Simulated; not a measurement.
**NaMnAl: what a guessed cell relaxes into**

Aim: relax a trial structure of NaMnAl and see where it ends.

Computed with an electronic-structure code (DFT PBE, scalar-relativistic, plane waves, PAW, unless a step's input says otherwise).

**1. The starting structure**

The structure is tetragonal, space group P4/mmm (No. 123). Conventional cell: a = 3.553 Å, b = 3.553 Å, c = 4.710 Å, α = 90.00°, β = 90.00°, γ = 90.00°. Na (site symmetry 4/mmm) has 4 Al at 2.51 Å as nearest neighbours. Around Mn (site symmetry 4/mmm) lie 2 Al at 2.35 Å. Al (site symmetry 4/mmm) has 2 Mn at 2.35 Å and 4 Na at 2.51 Å as nearest neighbours.

As a file:

```cif
data_structure
_symmetry_space_group_name_H-M 'P4/mmm'
_symmetry_Int_Tables_number 123
_cell_length_a 3.5527
_cell_length_b 3.5527
_cell_length_c 4.7097
_cell_angle_alpha 90.000
_cell_angle_beta 90.000
_cell_angle_gamma 90.000
_cell_volume 59.44
loop_
_atom_site_label
_atom_site_type_symbol
_atom_site_symmetry_multiplicity
_atom_site_Wyckoff_symbol
_atom_site_fract_x
_atom_site_fract_y
_atom_site_fract_z
_atom_site_occupancy
Na1 Na 1 b 0.00000 0.00000 0.50000 1
Mn1 Mn 1 c 0.50000 0.50000 0.00000 1
Al1 Al 1 d 0.50000 0.50000 0.50000 1
```

Recipe of the guess: random cell by space group and Wyckoff sites (P4/mmm, No. 123). Its size is a rough estimate.

**2. The guess as it stands, on a coarse mesh**

Contents of input.yaml:

```yaml
crystal:
  lattice:
    - [3.55270107, 0.0, 0.0]
    - [0.0, 3.55270107, 0.0]
    - [0.0, 0.0, 4.70973582]
  atoms:
    - { symbol: Na, position: [0.0, 0.0, 0.5] }
    - { symbol: Mn, position: [0.5, 0.5, 0.0], spin: 4.0 }
    - { symbol: Al, position: [0.5, 0.5, 0.5] }
basis:
  ecutwfc: 420
kpoints:
  mp_grid: { grid: [6, 6, 4] }
hamiltonian:
  xc: pbe
scf:
  occupations: { method: gaussian, width: 0.1 }
  lower_state_search: "off"
output:
  forces: true
  stress: true
  eigenvalues: true
  populations: true
magnetization:
  spin_polarized: true
```

Run with:

```
$ dft run input.yaml --threads 1 --pin off --max-ram 2560MiB --backend cpu --events-out ev --progress --plain --runs-dir out
```

Standard output, shortened:

```text
Warning: RAYON_NUM_THREADS=1 ignored (pool sized by the plan → 1); use --threads N
[...]
Pseudopotentials: kind: paw
Pseudopotential: Na, paw, valence charge 9, recommended cutoff 420 eV (normal), Na.paw
Pseudopotential: Mn, paw, valence charge 15, recommended cutoff 420 eV (normal), Mn.paw
Pseudopotential: Al, paw, valence charge 3, recommended cutoff 420 eV (normal), Al.paw
Functional definition: PBE
[...]
Crystal: 3 atoms, lattice volume = 59.445 Å³
Basis set: ecut = 420 eV, 1171 PW (Γ), exchange–correlation on 48×48×64 points (8 copies of the dense FFT grid, shifted against one another)
Bands: 20, of which v1, the nominal top of the filled ones, is band 14 counted from 1 (13 counted from 0)
Symmetry: 16 space group operations
Space group: P4/mmm (ITA 123), of the structure as read, at distance tolerance 3.9e-5 Å
Magnetic group: BNS 123.339 (UNI 999), of the structure as read, at distance tolerance 3.9e-5 Å
k-points: 30 of 144
[...]
Starting moments: Σ|m| = 4 μB on 1 of 3 sites
[...]
SCF iter   1: F=—  HF=-5919.162843 eV  |F-HF|=—  |Δ(HF+E_count)|=         —  Δρ=2.61e-2 (↑1.53e-2 ↓2.61e-2)  dr2=1.25e0  dr2_m=9.08e-2  M=4.070 μB ∫|m|=4.275 μB  β_m=0.30  ethr=3.10e-3  ⟨swp⟩=5.0  Hψ=5168  notcnv=0
[...]
spin=Collinear: Kerker preconditioning applied to the charge; magnetization (m = ρ↑ − ρ↓) channel mixes plain (no charge-response kernel on spin).
[...]
SCF converged after 13 iterations
an eigenvalue changed by more than its tolerance at an iteration that met the thresholds in force, so the SCF went on 1 time: the last check found none over its tolerance
Magnetization: 3.8692 μB (15.4346 up, 11.5654 down)
Absolute magnetization: 4.2080 μB (∫|ρ↑−ρ↓|, with the PAW one-centre terms)
Spin contamination: 0.1906 ħ² per cell (⟨S²⟩ above its minimum at these occupations)
Per-site moments (μB) at R_I (Å): [(-0.019788862149882604, 1.0362573449768526), (3.4968780896729763, 0.971383012875), (-0.045714629079237214, 0.971383012875)]
Free energy (F): -5918.944775 eV
[...]
E sigma→0 (E₀):  -5918.934876 eV
Entropy (-TS):   -0.019799 eV (-6.600 meV/atom)
Fermi energy:    6.743293 eV
[...]
--- Forces (eV/Å), atoms counted from 1 ---
  atom   1  Na    -0.00000000     0.00000000     0.00000000
  atom   2  Mn     0.00000000     0.00000000     0.00000000
  atom   3  Al     0.00000000     0.00000000     0.00000000
[...]
--- Stress (GPa, compression-positive) ---
       14.440244       0.000000       0.000000
        0.000000      14.440244       0.000000
        0.000000       0.000000      13.093713
  P = ⅓ Tr σ = 13.9914 GPa (139.914 kbar)
--- Band table (eV; the first three rows and the last of 60) ---
  k-point 0 ↑: bands = ["-74.3300", "-45.3897", "-43.2416", "-43.2416", "-42.7752", "-17.3862", "-17.3862", "-17.2285", "-0.7843", "3.8896", "3.8988", "4.4237", "4.4237", "4.5712", "5.7464", "7.8208", "10.1635", "10.1635", "11.4369", "15.1028"]
[...]
--- Löwdin populations: 3 sites ---
  site symbol       q [e]    m [muB]
     0     Na      8.4036    -0.0147
     1     Mn     14.3185     4.0324
     2     Al      4.0266    -0.1781
  spilling = 0.009306 (of n_electrons = 27.000000)
```

Run time: 6 s. Hardware: 1 thread of Arm Neoverse V1, shared host; peak memory 0.34 GiB.

Per atom:

| atom | moment in the atom's sphere (μB) | Löwdin electrons |
| --- | --- | --- |
| Na1 | -0.02 | 8.40 |
| Mn2 | 3.50 | 14.32 |
| Al3 | -0.05 | 4.03 |

The Löwdin counts miss 0.25 of the 27 electrons, which the atomic orbitals do not span, so they are no charges.

Read-out: pressure 14.0 GPa, largest force 0.00 eV/Å, gap on this mesh none (metal). A guess like this is first relaxed loosely on the coarse mesh.

**3. Rough relaxation on the coarse mesh**

Edit input.yaml of step 2 so:

```diff
@@ -25 +25,6 @@
   spin_polarized: true
+relax:
+  adjacent_minimum: "off"
+  f_tol: 0.04
+  max_steps: 70
+  cell: { stress_tol: 0.4 }
```

Run with:

```
$ dft run input.yaml --threads 1 --pin off --max-ram 2560MiB --backend cpu --events-out ev --progress --plain --runs-dir out
```

Standard output:

```text
Warning: RAYON_NUM_THREADS=1 ignored (pool sized by the plan → 1); use --threads N
Engine: dft, aarch64-unknown-linux-gnu
[... 5 set-up lines as earlier in the session ...]
  parameter kappa = 0.804
  parameter beta = 0.06672455060314922
  exchange = pbe_x(kappa = kappa, mu = beta*pi^2/3)
  correlation = pbe_c(beta = beta)
Crystal: 3 atoms, lattice volume = 59.445 Å³
Basis set: ecut = 420 eV, 1171 PW (Γ), exchange–correlation on 48×48×64 points (8 copies of the dense FFT grid, shifted against one another)
Bands: 20, of which v1, the nominal top of the filled ones, is band 14 counted from 1 (13 counted from 0)
[... 2 set-up lines as earlier in the session ...]
Magnetic group: BNS 123.339 (UNI 999), of the structure as read, at distance tolerance 3.9e-5 Å
k-points: 30 of 144
Non-local potential: Na, projectors of the file, l = 0: 3, l = 1: 2, l = 2: 1
Non-local potential: Mn, projectors of the file, l = 0: 3, l = 1: 2, l = 2: 3, l = 3: 1
Non-local potential: Al, projectors of the file, l = 0: 2, l = 1: 2, l = 2: 1
PAW form: soft (Blöchl's): semilocal exchange-correlation on the pseudo side does not see the compensation charge
PAW one-centre angular grid: Na, 110 points (default); XC on 64 Gauss nodes
PAW one-centre angular grid: Mn, 590 points (default); XC on 64 Gauss nodes
PAW one-centre angular grid: Al, 110 points (default); XC on 64 Gauss nodes
Initial density: superposition of atomic densities (chi_scale 0.1, normalization cell, long waves kept (reshape's long-wave potential 0.00 eV rms))
Starting moments: Σ|m| = 4 μB on 1 of 3 sites
Initial wavefunctions: pseudopotential atomic-orbital guess
Functional: x = pbe(κ = 0.804, μ = 0.2195149727645171), c = pbe(β = 0.06672455060314922)
SCF iter   1: F=—  HF=-5919.162843 eV  |F-HF|=—  |Δ(HF+E_count)|=         —  Δρ=2.61e-2 (↑1.53e-2 ↓2.61e-2)  dr2=1.25e0  dr2_m=9.08e-2  M=4.070 μB ∫|m|=4.275 μB  β_m=0.30  ethr=3.10e-3  ⟨swp⟩=5.0  Hψ=5168  notcnv=0
preconditioner: auto → Kerker (q_TF=auto, 2.392 Å⁻¹)  [metal: Δε(μ)=0.043 eV  Ē_g=5.939 eV  σ=0.100 eV  W_gap=0.23  n_scr=14 (ndim 8)  ℏωp=16.0 eV  f_vac=0.000  D(μ)=2.44/eV (n_scr^D=20)]
spin=Collinear: Kerker preconditioning applied to the charge; magnetization (m = ρ↑ − ρ↓) channel mixes plain (no charge-response kernel on spin).
SCF iter   2: F=—  HF=-5919.056721 eV  |F-HF|=—  |Δ(HF+E_count)|=   1.06e-1  Δρ=2.00e-2 (↑1.11e-2 ↓2.00e-2)  dr2=6.09e-1  dr2_m=5.78e-2  M=3.984 μB ∫|m|=4.213 μB  β_m=0.30  ethr=3.10e-3  ⟨swp⟩=2.0  Hψ=1948  notcnv=0  defer=56
Mixer restart at iter 2: flushing history
spin-set hold released at iteration 2 (the charge has settled, or the pull on large starting moments outlasts its swing): the magnetisation degrees of freedom join the quasi-Newton model from the next iteration; the mixer history was flushed
SCF iter   3: F=—  HF=-5919.011015 eV  |F-HF|=—  |Δ(HF+E_count)|=   4.57e-2  Δρ=1.53e-2 (↑8.00e-3 ↓1.53e-2)  dr2=3.77e-1  dr2_m=3.19e-2  M=3.948 μB ∫|m|=4.211 μB  β_m=0.65  ethr=2.26e-3  ⟨swp⟩=1.9  Hψ=1363  notcnv=0  defer=65
SCF iter   4: F=—  HF=-5918.948252 eV  |F-HF|=—  |Δ(HF+E_count)|=   6.28e-2  Δρ=4.72e-3 (↑2.33e-3 ↓4.72e-3)  dr2=3.11e-2  dr2_m=1.19e-3  M=3.853 μB ∫|m|=4.192 μB  β_m=0.66  ethr=1.40e-3  ⟨swp⟩=2.2  Hψ=1750  notcnv=0  defer=74
SCF iter   5: F=—  HF=-5918.948215 eV  |F-HF|=—  |Δ(HF+E_count)|=   3.77e-5  Δρ=4.31e-3 (↑4.12e-3 ↓4.31e-3)  dr2=3.76e-2  dr2_m=6.88e-4  M=3.894 μB ∫|m|=4.236 μB  β_m=0.66  ethr=1.15e-4  ⟨swp⟩=2.2  Hψ=2062  notcnv=0  defer=77
SCF iter   6: F=—  HF=-5918.944551 eV  |F-HF|=—  |Δ(HF+E_count)|=   3.66e-3  Δρ=6.59e-4 (↑6.59e-4 ↓6.57e-4)  dr2=1.08e-3  dr2_m=7.13e-5  M=3.871 μB ∫|m|=4.215 μB  β_m=0.83  ethr=1.15e-4  ⟨swp⟩=2.0  Hψ=1694  notcnv=0  defer=79
SCF iter   7: F=—  HF=-5918.944759 eV  |F-HF|=—  |Δ(HF+E_count)|=   2.07e-4  Δρ=2.06e-4 (↑2.06e-4 ↓1.82e-4)  dr2=6.68e-5  dr2_m=4.64e-6  M=3.868 μB ∫|m|=4.211 μB  β_m=0.92  ethr=4.00e-6  ⟨swp⟩=2.0  Hψ=1327  notcnv=0  defer=79
SCF iter   8: F=—  HF=-5918.944777 eV  |F-HF|=—  |Δ(HF+E_count)|=   1.84e-5  Δρ=2.45e-4 (↑1.41e-4 ↓2.45e-4)  dr2=9.17e-5  dr2_m=2.45e-6  M=3.867 μB ∫|m|=4.207 μB  β_m=0.92  ethr=2.47e-7  ⟨swp⟩=2.3  Hψ=1738  notcnv=0  defer=79
SCF iter   9: F=—  HF=-5918.944774 eV  |F-HF|=—  |Δ(HF+E_count)|=   3.04e-6  Δρ=3.07e-5 (↑2.13e-5 ↓3.07e-5)  dr2=6.41e-7  dr2_m=1.36e-7  M=3.869 μB ∫|m|=4.208 μB  β_m=0.89  ethr=2.47e-7  ⟨swp⟩=1.9  Hψ=1293  notcnv=0  defer=79
SCF iter  10: F=—  HF=-5918.944775 eV  |F-HF|=—  |Δ(HF+E_count)|=   5.41e-7  Δρ=2.87e-5 (↑1.15e-5 ↓2.87e-5)  dr2=8.15e-7  dr2_m=6.13e-8  M=3.869 μB ∫|m|=4.208 μB  β_m=0.94  ethr=2.37e-9  ⟨swp⟩=2.0  Hψ=1876  notcnv=0  defer=79
SCF iter  11: F=—  HF=-5918.944775 eV  |F-HF|=—  |Δ(HF+E_count)|=   1.68e-7  Δρ=9.94e-6 (↑5.85e-6 ↓9.94e-6)  dr2=1.22e-7  dr2_m=5.00e-9  M=3.869 μB ∫|m|=4.208 μB  β_m=0.97  ethr=2.37e-9  ⟨swp⟩=2.1  Hψ=1494  notcnv=0  defer=79
iter 12 did not close the SCF: its close was put off until two iterations running show no level that it waits for move by more than its bar (scf_convergence_deferred on its scf_iter line)
SCF iter  12: F=-5918.944775 eV  HF=-5918.944775 eV  |F-HF|=9.66e-9  |Δ(HF+E_count)|=   1.45e-8  Δρ=3.78e-6 (↑1.71e-6 ↓3.78e-6)  dr2=1.59e-8  dr2_m=9.95e-10  M=3.869 μB ∫|m|=4.208 μB  β_m=0.99  ethr=3.70e-10  ⟨swp⟩=6.8  Hψ=4206  notcnv=0
iter 13 did not close the SCF: its close was put off until two iterations running show no level that it waits for move by more than its bar (scf_convergence_deferred on its scf_iter line)
SCF iter  13: F=-5918.944775 eV  HF=-5918.944775 eV  |F-HF|=4.09e-10  |Δ(HF+E_count)|=   2.81e-9  Δρ=6.72e-7 (↑6.72e-7 ↓6.22e-7)  dr2=8.45e-10  dr2_m=3.06e-11  M=3.869 μB ∫|m|=4.208 μB  β_m=0.99  ethr=5.90e-11  ⟨swp⟩=2.0  Hψ=3349  notcnv=0
SCF iter  14: F=-5918.944775 eV  HF=-5918.944775 eV  |F-HF|=2.91e-11  |Δ(HF+E_count)|=  1.45e-10  Δρ=2.10e-7 (↑8.73e-8 ↓2.10e-7)  dr2=6.19e-11  dr2_m=4.63e-12  M=3.869 μB ∫|m|=4.208 μB  ethr=3.13e-12  ⟨swp⟩=1.4  Hψ=2874  notcnv=0
SCF 1 converged in 14 iterations: F = -5918.944775 eV  dr2 = 6.19e-11
relax step   1: F+E_penalty+E_count = -5918.94477497 eV  Δ(F+E_penalty+E_count) = +0.000e0 eV  max|allowed force component| = 6.705e-29 eV/Å  Δτ_max = 0.0000 Å  P = +13.991 GPa  Ω = 59.445 Å³  (14 SCF iters, dr2 threshold 1.00e-7 eV, accepted)
[... from here on, the SCF cycles and remarks between the steps are left out ...]
relax step   2: F+E_penalty+E_count = -5919.46456065 eV  Δ(F+E_penalty+E_count) = -5.198e-1 eV  max|allowed force component| = 1.303e-28 eV/Å  Δτ_max = 0.0000 Å  P = +7.210 GPa  Ω = 67.367 Å³  energy of the carried Pulay correction = -1.605e-3 eV  (8 SCF iters, dr2 threshold 3.00e-7 eV, accepted)
relax step   3: F+E_penalty+E_count = -5919.72851290 eV  Δ(F+E_penalty+E_count) = -2.640e-1 eV  max|allowed force component| = 8.480e-30 eV/Å  Δτ_max = 0.0000 Å  P = +2.956 GPa  Ω = 75.499 Å³  energy of the carried Pulay correction = -3.060e-3 eV  (8 SCF iters, dr2 threshold 3.00e-7 eV, accepted)
relax step   4: F+E_penalty+E_count = -5919.81500072 eV  Δ(F+E_penalty+E_count) = -8.649e-2 eV  max|allowed force component| = 5.021e-29 eV/Å  Δτ_max = 0.0000 Å  P = +0.296 GPa  Ω = 82.958 Å³  energy of the carried Pulay correction = -4.253e-3 eV  (10 SCF iters, dr2 threshold 3.00e-7 eV, accepted)
relax step   5: F+E_penalty+E_count = -5919.81757751 eV  Δ(F+E_penalty+E_count) = -2.577e-3 eV  max|allowed force component| = 0.000e0 eV/Å  Δτ_max = 0.0000 Å  P = -0.061 GPa  Ω = 84.190 Å³  energy of the carried Pulay correction = -4.439e-3 eV  (7 SCF iters, dr2 threshold 3.00e-7 eV, accepted)
relax step   6: F+E_penalty+E_count = -5919.86616612 eV  Δ(F+E_penalty+E_count) = -4.859e-2 eV  max|allowed force component| = 2.514e-29 eV/Å  Δτ_max = 0.0000 Å  P = +0.927 GPa  Ω = 84.190 Å³  stress off target by 1.26e0 GPa  SCF on the basis re-selected at this cell (its energy is not comparable with the rows above)  (9 SCF iters)
relax step   7: F+E_penalty+E_count = -5919.88296980 eV  Δ(F+E_penalty+E_count) = -1.680e-2 eV  max|allowed force component| = 8.415e-30 eV/Å  Δτ_max = 0.0000 Å  P = +0.457 GPa  Ω = 87.179 Å³  energy of the carried Pulay correction = -5.573e-4 eV  (7 SCF iters, dr2 threshold 3.00e-7 eV, accepted)
relax step   8: F+E_penalty+E_count = -5919.88711766 eV  Δ(F+E_penalty+E_count) = -4.148e-3 eV  max|allowed force component| = 8.431e-30 eV/Å  Δτ_max = 0.0000 Å  P = -0.003 GPa  Ω = 90.010 Å³  energy of the carried Pulay correction = -1.269e-3 eV  (6 SCF iters, dr2 threshold 3.00e-7 eV, accepted)
relax step   9: F+E_penalty+E_count = -5919.88815390 eV  Δ(F+E_penalty+E_count) = -1.036e-3 eV  max|allowed force component| = 2.531e-29 eV/Å  Δτ_max = 0.0000 Å  P = -0.016 GPa  Ω = 90.010 Å³  stress off target by 7.11e-2 GPa  SCF on the basis re-selected at this cell (its energy is not comparable with the rows above)  (7 SCF iters)
basis re-selected at this cell: Δ(F+E_penalty+E_count) = -1.036e-3 eV, ΔP = -0.013 GPa vs the last step (what re-selecting the basis moved, of the pressure what is left beyond the Pulay correction that the steps carried, after the strain that the cell walked since its last selection, with what the two solves' SCF thresholds leave and, on support functions, any second-order correction that the steps lacked; it is no measure of the basis error at this ecutwfc). This SCF's stress stands 7.11e-2 GPa from its target on what of the cell is left free (relax.cell.stress_tol is 4.00e-1 GPa) and its largest allowed force component is 2.53e-29 eV/Å (relax.f_tol is 4.00e-2 eV/Å): within both
SCF converged after 7 iterations
Magnetization: 4.1544 μB (15.5772 up, 11.4228 down)
Absolute magnetization: 4.7615 μB (∫|ρ↑−ρ↓|, with the PAW one-centre terms)
Spin contamination: 0.2648 ħ² per cell (⟨S²⟩ above its minimum at these occupations)
Per-site moments (μB) at R_I (Å): [(-0.0291258909056076, 1.2358691547734433), (3.9075647245675422, 1.0340854149077563), (-0.09031706677568536, 1.0340854149077563)]
Free energy (F): -5919.888154 eV
Harris-Foulkes:  -5919.888154 eV  (|F-HF|=1.77e-10)
Internal energy: -5919.875599 eV  (E = F + TS)
E sigma→0 (E₀):  -5919.881877 eV
Entropy (-TS):   -0.012555 eV (-4.185 meV/atom)
Fermi energy:    3.565393 eV
--- Per-component energies (eV) ---
  E_band       = -632.462559
  E_kinetic    = 438.022051
  E_local      = -4393.211823  (includes V_loc(G=0)·N_el)
  E_nonlocal   = 378.198127
  E_hartree    = 1755.953599
  E_xc         = -185.967246
  E_vxc        = -215.811482  (∫ρ·V_xc dr)
  E_paw        = -2036.622486  (= ΣΔE_a)
  E_vpaw       = -351.565885  (= ΣTr[D̂ρ^β])
  E_aug_tail   = -0.000067  (compensation charges beyond the density's cutoff)
  E_ewald      = -1876.247755
  E_smearing   = -0.012555  (= −TS)
  E_closure    = 0.000000  (closes the sum)
  Σ components = -5919.888154   (vs F -5919.888154, Δ=0.00e0)
--- Forces (eV/Å), atoms counted from 1 ---
  atom   1  Na     0.00000000     0.00000000     0.00000000
  atom   2  Mn     0.00000000     0.00000000     0.00000000
  atom   3  Al    -0.00000000    -0.00000000     0.00000000
  max |Σ_I F_I| component: 3.77e-29 eV/Å
--- Stress (GPa, compression-positive) ---
        0.012130      -0.000000       0.000000
       -0.000000       0.012130       0.000000
        0.000000       0.000000      -0.071109
  P = ⅓ Tr σ = -0.0156 GPa (-0.156 kbar)
--- Band table (eV; the first three rows and the last of 60) ---
  k-point 0 ↑: bands = ["-78.1294", "-48.7165", "-47.0236", "-47.0236", "-46.5928", "-20.6434", "-20.6434", "-20.6333", "-2.7502", "0.4336", "0.5351", "0.6489", "0.7582", "0.7582", "3.0897", "4.5480", "5.3254", "5.3254", "7.8189", "8.0803"]
  k-point 1 ↑: bands = ["-78.1294", "-48.7165", "-47.0236", "-47.0236", "-46.5930", "-20.6433", "-20.6433", "-20.6336", "-2.3760", "0.4418", "0.5634", "0.6506", "0.7131", "0.7131", "1.0804", "5.7709", "5.7709", "7.1788", "7.9786", "8.2690"]
  k-point 2 ↑: bands = ["-78.1293", "-48.7165", "-47.0236", "-47.0236", "-46.5931", "-20.6433", "-20.6433", "-20.6339", "-1.6684", "-0.3667", "0.4501", "0.5967", "0.6524", "0.6703", "0.6703", "6.5886", "6.5886", "7.8449", "7.8449", "8.1900"]
  k-point 29 ↓: bands = ["-73.8439", "-48.7267", "-42.6769", "-42.6670", "-42.6670", "-20.6622", "-20.6622", "-20.6403", "-0.1373", "1.8432", "2.2923", "2.2923", "4.0657", "4.8096", "5.1866", "5.3005", "5.3005", "5.4995", "5.4995", "6.4318"]
--- Relaxed structure (7 steps of the walk, 7 accepted, 2 SCFs on fresh bases) ---
  F+E_penalty+E_count = -5919.88815390 eV   max|allowed force component| = 2.531e-29 eV/Å   (the final SCF, on the basis selected at the relaxed cell)
  cell:  # Å, volume = 90.0097 Å³
    - [4.237049503028309, -1.0519112726926415e-33, 0.0]
    - [-5.259556363463208e-34, 4.237049503028308, 0.0]
    - [0.0, 0.0, 5.013747466219424]
  atoms:
    - { symbol: Na, position: [-9.221442196209644e-36, 4.941043061717402e-37, 0.5] }
    - { symbol: Mn, position: [0.5, 0.5, 0.0] }
    - { symbol: Al, position: [0.5, 0.5, 0.5] }
--- Löwdin populations: 3 sites ---
  site symbol       q [e]    m [muB]
     0     Na      8.4684    -0.0013
     1     Mn     14.2432     4.4395
     2     Al      4.1446    -0.3386
  spilling = 0.005327 (of n_electrons = 27.000000)
```

It took 49 s on 1 thread of Arm Neoverse V1, shared host; peak memory 0.4 GiB.

Relaxation path:

```csv
step,energy from step 1 (eV/cell),largest force component (eV/Å),pressure (GPa),volume (Å³)
1,0.0000,0.0000,13.99,59.44
2,-0.5198,0.0000,7.21,67.37
3,-0.7837,0.0000,2.96,75.50
4,-0.8702,0.0000,0.30,82.96
5,-0.8728,0.0000,-0.06,84.19
6,-0.9214,0.0000,0.93,84.19
7,-0.9382,0.0000,0.46,87.18
8,-0.9423,0.0000,0.00,90.01
9,-0.9434,0.0000,-0.02,90.01
```

Step 1 is the start. Steps 6, 9 each repeat the geometry before them on a plane-wave basis chosen anew, so the energy can jump there without any move.

|  | before | after | change |
| --- | --- | --- | --- |
| a (Å) | 3.553 | 4.237 | +19.3 % |
| b (Å) | 3.553 | 4.237 | +19.3 % |
| c (Å) | 4.710 | 5.014 | +6.5 % |
| volume (Å³/atom) | 19.81 | 30.00 | +51.4 % |
| shortest distance (Å) | 2.355 | 2.507 | +6.5 % |
| space group (0.01 Å) | P4/mmm | P4/mmm | same |

Forces and stress were held to the start's 16 operations: a distortion of lower symmetry was not tested.

By site:

| atom | moment in the atom's sphere (μB) | Löwdin electrons |
| --- | --- | --- |
| Na1 | -0.03 | 8.47 |
| Mn2 | 3.91 | 14.24 |
| Al3 | -0.09 | 4.14 |

(Continued in part 2 of 2.)
